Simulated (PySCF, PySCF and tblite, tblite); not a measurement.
# C14H10F2O2S: conformers and averaged spectra, part 4 of 4

PySCF and tblite. Atoms count from 0. The steps go on from the part before.

### 15 Single-point energy, conformer 2: BP86/pcseg-1

Job settings and geometry (Å):

```
{"job": {"xc": "BP86", "basis": "pcseg-1", "kind": "sp"}, "charge": 0, "multiplicity": 1}
C     -6.030339    -0.168073     0.206221
C     -4.667294     0.233599     0.650670
C     -4.229220     1.048755     1.657082
C     -2.814940     1.044550     1.587096
C     -2.482675     0.221864     0.536092
C     -1.211475    -0.161241    -0.003952
S      0.261715     0.444580     0.690262
C      1.242286    -0.426056    -0.448705
C      2.671958    -0.359603    -0.429612
C      3.624976    -0.955466    -1.221745
C      4.878885    -0.519423    -0.729241
C      4.615033     0.309205     0.324935
C      5.500423     1.072907     1.246869
O      3.279340     0.411149     0.512756
C      0.444571    -1.139416    -1.309090
F      0.932949    -1.901215    -2.288701
C     -0.932571    -0.993315    -1.062667
F     -1.858162    -1.606327    -1.790840
O     -3.615059    -0.269208    -0.030457
H     -6.141213    -1.252178     0.265627
H     -6.190784     0.130419    -0.831222
H     -6.783769     0.303477     0.834651
H     -4.838695     1.587258     2.363089
H     -2.130076     1.576701     2.225688
H      3.445492    -1.619879    -2.049360
H      5.849641    -0.788044    -1.110474
H      5.282948     2.140438     1.180572
H      6.544212     0.904322     0.988043
H      5.331935     0.758171     2.278314
```

Log:

```text
coarse grid: 27376 points
cycle   1  E = -1287.2688414645  dE =  3.432e+00  |g| = 8.798e-01  |ddm| = 6.854e+00
cycle   2  E = -1286.9336512888  dE =  3.352e-01  |g| = 1.502e+00  |ddm| = 2.572e+00
cycle   3  E = -1287.4198387148  dE = -4.862e-01  |g| = 3.057e-01  |ddm| = 1.902e+00
cycle   4  E = -1287.4419688929  dE = -2.213e-02  |g| = 1.181e-01  |ddm| = 5.548e-01
cycle   5  E = -1287.4453309765  dE = -3.362e-03  |g| = 4.516e-02  |ddm| = 1.993e-01
cycle   6  E = -1287.4457898346  dE = -4.589e-04  |g| = 1.529e-02  |ddm| = 6.491e-02
cycle   7  E = -1287.4458370671  dE = -4.723e-05  |g| = 7.153e-03  |ddm| = 2.499e-02
cycle   8  E = -1287.4458480818  dE = -1.101e-05  |g| = 2.256e-03  |ddm| = 9.206e-03
cycle   9  E = -1287.4458493565  dE = -1.275e-06  |g| = 5.335e-04  |ddm| = 3.468e-03
final grid: 268008 points
cycle  10  E = -1287.6502221735  dE = -7.738e-05  |g| = 1.228e-02  |ddm| = 9.253e-02
cycle  11  E = -1287.6500961102  dE =  1.261e-04  |g| = 2.766e-02  |ddm| = 3.248e-02
cycle  12  E = -1287.6502481704  dE = -1.521e-04  |g| = 3.827e-03  |ddm| = 2.640e-02
cycle  13  E = -1287.6502519164  dE = -3.746e-06  |g| = 7.925e-04  |ddm| = 5.362e-03
cycle  14  E = -1287.6502521520  dE = -2.355e-07  |g| = 3.233e-04  |ddm| = 1.210e-03
cycle  15  E = -1287.6502521654  dE = -1.348e-08  |g| = 1.492e-04  |ddm| = 6.033e-04
cycle  16  E = -1287.6502521509  dE =  1.456e-08  |g| = 3.906e-05  |ddm| = 2.362e-04
cycle  17  E = -1287.6502521775  dE = -2.662e-08  |g| = 1.287e-05  |ddm| = 7.176e-05
cycle  18  E = -1287.6502521775  dE = -4.411e-11  |g| = 6.380e-06  |ddm| = 2.635e-05
converged SCF energy = -1287.6502521775
```

Run time: 3.7 min. Hardware: 1 thread of Intel Xeon Platinum 8259CL at 2.50GHz, shared host; peak memory 0.83 GiB.

Key values: HOMO -4.67 eV, LUMO -2.36 eV; dipole 2.10 D.

### 16 Shieldings, conformer 3: CAM-B3LYP/6-31G*

Job settings and geometry (Å):

```
{"job": {"xc": "CAM-B3LYP", "basis": "6-31G*", "scf": {"damp": 0.3}, "kind": "nmr", "pop": false}, "charge": 0, "multiplicity": 1}
C     -6.036227     0.640684    -0.490601
C     -4.793928    -0.145211    -0.253825
C     -4.584486    -1.450363     0.095616
C     -3.181243    -1.622227     0.173521
C     -2.624744    -0.402953    -0.135673
C     -1.257036     0.018054    -0.216690
S      0.028087    -1.105940     0.111491
C      1.252779     0.092565    -0.182043
C      2.640450    -0.245543    -0.061666
C      3.260827    -1.428522     0.266397
C      4.652715    -1.171558     0.229040
C      4.792476     0.143706    -0.117282
C      5.990707     1.004296    -0.318826
O      3.578382     0.708592    -0.294386
C      0.670437     1.291598    -0.514833
F      1.353411     2.395193    -0.795154
C     -0.737926     1.249832    -0.534140
F     -1.477135     2.311320    -0.833765
O     -3.611826     0.492971    -0.395015
H     -6.083210     1.487577     0.196108
H     -6.911725     0.011022    -0.341712
H     -6.045963     1.032381    -1.509195
H     -5.337113    -2.199386     0.275729
H     -2.648292    -2.524063     0.423845
H      2.776730    -2.360985     0.503413
H      5.443926    -1.873199     0.433053
H      6.898519     0.429170    -0.144977
H      5.966172     1.851320     0.368911
H      6.005329     1.397620    -1.336724
```

Log:

```text
damping 0.30 in the first 6 cycles
final grid: 268008 points
cycle   1  E = -1287.1559355533  dE =  4.774e+00  |g| = 9.510e-01  |ddm| = 6.025e+00
cycle   2  E = -1287.2783483041  dE = -1.224e-01  |g| = 5.942e-01  |ddm| = 1.266e+00
cycle   3  E = -1287.3180982078  dE = -3.975e-02  |g| = 3.864e-01  |ddm| = 8.498e-01
cycle   4  E = -1287.3342637520  dE = -1.617e-02  |g| = 2.584e-01  |ddm| = 5.501e-01
cycle   5  E = -1287.3411824408  dE = -6.919e-03  |g| = 1.712e-01  |ddm| = 3.794e-01
cycle   6  E = -1287.3361306192  dE =  5.052e-03  |g| = 2.392e-01  |ddm| = 3.599e-01
cycle   7  E = -1287.3268047334  dE =  9.326e-03  |g| = 3.272e-01  |ddm| = 4.997e-01
cycle   8  E = -1287.3466416681  dE = -1.984e-02  |g| = 5.296e-03  |ddm| = 2.875e-01
cycle   9  E = -1287.3466474408  dE = -5.773e-06  |g| = 2.034e-03  |ddm| = 6.006e-03
cycle  10  E = -1287.3466485603  dE = -1.119e-06  |g| = 3.370e-04  |ddm| = 2.507e-03
cycle  11  E = -1287.3466486054  dE = -4.508e-08  |g| = 1.797e-04  |ddm| = 6.045e-04
cycle  12  E = -1287.3466486203  dE = -1.492e-08  |g| = 4.924e-05  |ddm| = 3.314e-04
cycle  13  E = -1287.3466486217  dE = -1.412e-09  |g| = 2.582e-05  |ddm| = 1.228e-04
cycle  14  E = -1287.3466486219  dE = -1.960e-10  |g| = 6.856e-06  |ddm| = 3.554e-05
converged SCF energy = -1287.3466486219

GIAO shielding tensors (ppm)
atom      isotropic    diamagn.    paramagn.     s11        s22        s33       span
  0 C      179.946     247.710     -67.764    171.215    172.027    196.598     25.384
  1 C       47.591     249.392    -201.801    -23.981     57.857    108.897    132.878
  2 C       88.251     259.712    -171.461     15.365     87.655    161.735    146.370
  3 C       89.314     271.004    -181.690     20.136     82.758    165.047    144.911
  4 C       53.487     250.329    -196.842     -9.911     59.770    110.601    120.512
  5 C       80.928     274.974    -194.046     22.864     67.853    152.067    129.203
  6 S      461.283    1069.686    -608.403    319.861    485.242    578.746    258.884
  7 C       80.936     274.972    -194.037     22.863     67.858    152.086    129.222
  8 C       53.491     250.334    -196.843     -9.908     59.774    110.606    120.514
  9 C       89.327     270.999    -181.672     20.175     82.747    165.058    144.883
 10 C       88.260     259.726    -171.466     15.387     87.655    161.739    146.352
 11 C       47.596     249.403    -201.807    -23.975     57.851    108.911    132.886
 12 C      179.947     247.733     -67.786    171.218    172.025    196.597     25.379
 13 O       73.015     402.507    -329.492    -39.070      5.790    252.325    291.395
 14 C       56.532     257.914    -201.382     16.003     59.808     93.785     77.783
 15 F      341.121     472.476    -131.355    252.716    318.769    451.880    199.164
 16 C       56.543     257.915    -201.372     16.022     59.809     93.798     77.776
 17 F      341.151     472.453    -131.302    252.730    318.799    451.923    199.193
 18 O       73.046     402.496    -329.450    -39.066      5.836    252.368    291.433
 19 H       30.041      28.015       2.026     25.679     28.860     35.583      9.904
 20 H       30.311      22.936       7.374     25.483     29.770     35.679     10.196
 21 H       30.040      27.492       2.548     25.686     28.846     35.589      9.903
 22 H       26.355      26.269       0.086     23.525     27.325     28.215      4.690
 23 H       26.086      37.450     -11.364     21.924     26.172     30.163      8.239
 24 H       26.087      37.443     -11.356     21.927     26.176     30.159      8.231
 25 H       26.355      26.277       0.078     23.524     27.326     28.215      4.690
 26 H       30.311      22.952       7.359     25.484     29.769     35.681     10.197
 27 H       30.040      28.030       2.011     25.680     28.857     35.583      9.903
 28 H       30.040      27.504       2.536     25.683     28.852     35.586      9.903
```

Run time: 4.6 min. Hardware: 1 thread of Intel Xeon Platinum 8259CL at 2.50GHz, shared host; peak memory 2 GiB.

In short: HOMO -6.14 eV, LUMO -0.32 eV; dipole 1.99 D.

### 17 Single-point energy, conformer 3: BP86/pcseg-1

Changed since step 16:

```diff
@@ -1,2 +1,2 @@
-{"job": {"xc": "CAM-B3LYP", "basis": "6-31G*", "scf": {"damp": 0.3}, "kind": "nmr", "pop": false}, "charge": 0, "multiplicity": 1}
+{"job": {"xc": "BP86", "basis": "pcseg-1", "kind": "sp"}, "charge": 0, "multiplicity": 1}
 C     -6.036227     0.640684    -0.490601
```

Log:

```text
coarse grid: 27376 points
cycle   1  E = -1287.2623222615  dE =  3.437e+00  |g| = 8.856e-01  |ddm| = 6.842e+00
cycle   2  E = -1286.9227711110  dE =  3.396e-01  |g| = 1.522e+00  |ddm| = 2.621e+00
cycle   3  E = -1287.4149949780  dE = -4.922e-01  |g| = 3.069e-01  |ddm| = 1.915e+00
cycle   4  E = -1287.4369499650  dE = -2.195e-02  |g| = 1.204e-01  |ddm| = 5.529e-01
cycle   5  E = -1287.4404336963  dE = -3.484e-03  |g| = 4.723e-02  |ddm| = 2.015e-01
cycle   6  E = -1287.4409059211  dE = -4.722e-04  |g| = 1.552e-02  |ddm| = 6.408e-02
cycle   7  E = -1287.4409547572  dE = -4.884e-05  |g| = 7.278e-03  |ddm| = 2.628e-02
cycle   8  E = -1287.4409672724  dE = -1.252e-05  |g| = 2.201e-03  |ddm| = 9.621e-03
cycle   9  E = -1287.4409685248  dE = -1.252e-06  |g| = 4.656e-04  |ddm| = 3.305e-03
final grid: 268008 points
cycle  10  E = -1287.6468927888  dE = -8.112e-05  |g| = 1.203e-02  |ddm| = 9.324e-02
cycle  11  E = -1287.6467755107  dE =  1.173e-04  |g| = 2.678e-02  |ddm| = 3.313e-02
cycle  12  E = -1287.6469178668  dE = -1.424e-04  |g| = 3.786e-03  |ddm| = 2.586e-02
cycle  13  E = -1287.6469215998  dE = -3.733e-06  |g| = 8.421e-04  |ddm| = 5.487e-03
cycle  14  E = -1287.6469217958  dE = -1.960e-07  |g| = 3.156e-04  |ddm| = 1.502e-03
cycle  15  E = -1287.6469218787  dE = -8.288e-08  |g| = 1.266e-04  |ddm| = 6.104e-04
cycle  16  E = -1287.6469218829  dE = -4.282e-09  |g| = 2.973e-05  |ddm| = 1.842e-04
cycle  17  E = -1287.6469218831  dE = -2.037e-10  |g| = 1.133e-05  |ddm| = 5.054e-05
converged SCF energy = -1287.6469218831
```

It took 2.9 min on 1 thread of Intel Xeon Platinum 8259CL at 2.50GHz, shared host; peak memory 0.82 GiB.

Key values: HOMO -4.68 eV, LUMO -2.39 eV; dipole 1.96 D.

### 18 Averages: properties at CAM-B3LYP/6-31G*

Job settings and geometry (Å):

```
{"job": {"study": "conf", "smiles": "Cc1ccc(-c2sc(-c3ccc(C)o3)c(F)c2F)o1", "search": {"seed": 474, "n_embed": 90, "ff_keep": 18, "window": 3.0, "nmax": 6, "temps": [150, 200, 250, 298.15, 400], "t_ref": 298.15, "order": 0.002}, "level": {"nmr": {"xc": "CAM-B3LYP", "basis": "6-31G*", "scf": {"damp": 0.3}}, "sp": {"xc": "BP86", "basis": "pcseg-1"}, "alter": {"geometry": "GFN1-xTB"}, "change": "CAM-B3LYP/6-31G*; energies BP86/pcseg-1; damp 0.3; GFN1-xTB geometries", "top": 4}, "kind": "conf"}, "charge": 0, "multiplicity": 1}
C     -4.935472     1.874865    -1.408747
C     -4.329722     0.745818    -0.650163
C     -4.878270    -0.291811     0.049931
C     -3.796156    -1.049471     0.559767
C     -2.650514    -0.419110     0.134066
C     -1.266337    -0.719770     0.341699
S      0.003231     0.266280    -0.314690
C      1.238825    -0.740159     0.374637
C      2.632933    -0.467608     0.196793
C      3.755740    -1.126377     0.639927
C      4.864193    -0.394893     0.148922
C      4.352669     0.657054    -0.557800
C      4.998714     1.770244    -1.306517
O      3.000865     0.619779    -0.533189
C      0.670593    -1.779142     1.072096
F      1.386811    -2.708162     1.706338
C     -0.733738    -1.767747     1.053607
F     -1.481355    -2.685740     1.667348
O     -2.979855     0.675213    -0.603903
H     -4.611552     1.846224    -2.450602
H     -4.617804     2.828423    -0.983118
H     -6.021485     1.811057    -1.370505
H     -5.927310    -0.493091     0.187545
H     -3.851220    -1.940658     1.160972
H      3.779113    -2.019876     1.239755
H      5.905602    -0.623066     0.301670
H      4.693224     2.731990    -0.890641
H      4.696338     1.745038    -2.354959
H      6.082032     1.682650    -1.245298
```

Log:

```text
conformer  sym    E(xTB)   E(DFT)   G(298.15 K)  weight  dipole/D
    1     C2v     0.000    0.000    0.000   0.9131    2.253
    2     Cs      0.876    1.926    1.404   0.0853    2.103
    3     C2v     1.763    3.984    3.768   0.0016    1.957

mean shielding (ppm) by class
class atoms           150 K      200 K      250 K   298.15 K      400 K
  0 C  0,12         180.082    180.081    180.079    180.076     180.07
  1 C  1,11          49.228     49.216     49.194     49.165     49.091
  2 C  2,10          86.997     87.007     87.026     87.051     87.114
  3 C  3,9           85.947     85.973     86.022     86.087      86.25
  4 C  4,8           54.179     54.173     54.163     54.149     54.115
  5 C  5,7           80.558     80.561     80.566     80.573     80.591
  6 S  6             457.09    457.123    457.187    457.272    457.482
  7 O  13,18         79.365     79.317     79.224     79.102     78.796
  8 C  14,16         57.725     57.716     57.698     57.675     57.617
  9 F  15,17        343.424    343.407    343.374     343.33    343.222
 10 H  19,20,21      30.146     30.146     30.145     30.145     30.144
 11 H  22,25         26.269      26.27     26.271     26.273     26.277
 12 H  23,24         25.704     25.706     25.711     25.718     25.735
```

Against the first level, at 298 K (shieldings, ppm; largest changes first):

| atoms | B97-2/6-31G* | CAM-B3LYP/6-31G* | change |
| --- | --- | --- | --- |
| F15, F17 | 332.8 | 343.3 | +10.5 |
| S6 | 466 | 457 | -9 |
| C5, C7 | 86.5 | 80.6 | -6.0 |
| C1, C11 | 54.0 | 49.2 | -4.9 |
| C3, C9 | 90.3 | 86.1 | -4.2 |
| C4, C8 | 58.2 | 54.1 | -4.1 |
| C14, C16 | 61.1 | 57.7 | -3.4 |
| O13, O18 | 81.9 | 79.1 | -2.8 |
| C2, C10 | 89.6 | 87.1 | -2.6 |
| C0, C12 | 179.6 | 180.1 | +0.4 |

Weights: from PBE0/def2-SVP energies 1: 91 %, 2: 8 %, 3: 0 %; from BP86/pcseg-1 energies 1: 91 %, 2: 9 %, 3: 0 % (with a dispersion term where the level has one and the same thermal terms, so they don't follow from the SCF energies alone).

### 19 Outcome

The summary covers parts 1 to 4.

```
                          quantity                                                 value
                        conformers  3; the first in weight is no. 1 (C2v), 91 % at 298 K
           root-mean-square dipole                                                2.39 D
averaged 13C shifts (B97-2/6-31G*)    141.4, 137.2, 134.4, 108.9, 105.8, 105.2, 15.8 ppm
 averaged 1H shifts (B97-2/6-31G*)                                  6.57, 6.05, 2.30 ppm
averaged 19F shifts (B97-2/6-31G*)                                            -140.0 ppm
```

Conformer 1 leads with 91 % at 298 K, and its share goes from 100 % at 150 K to 82 % at 400 K. Among conformers over 5 %, H23, H24 differ by 0.14 ppm, while the average moves by 0.03 ppm from 150 to 400 K. Between B97-2/6-31G* and CAM-B3LYP/6-31G*, F15 changes most, by 10.5 ppm of raw shielding (the geometries differ too); the energies behind both averages, dispersion terms included where typed, rank the same conformer first.
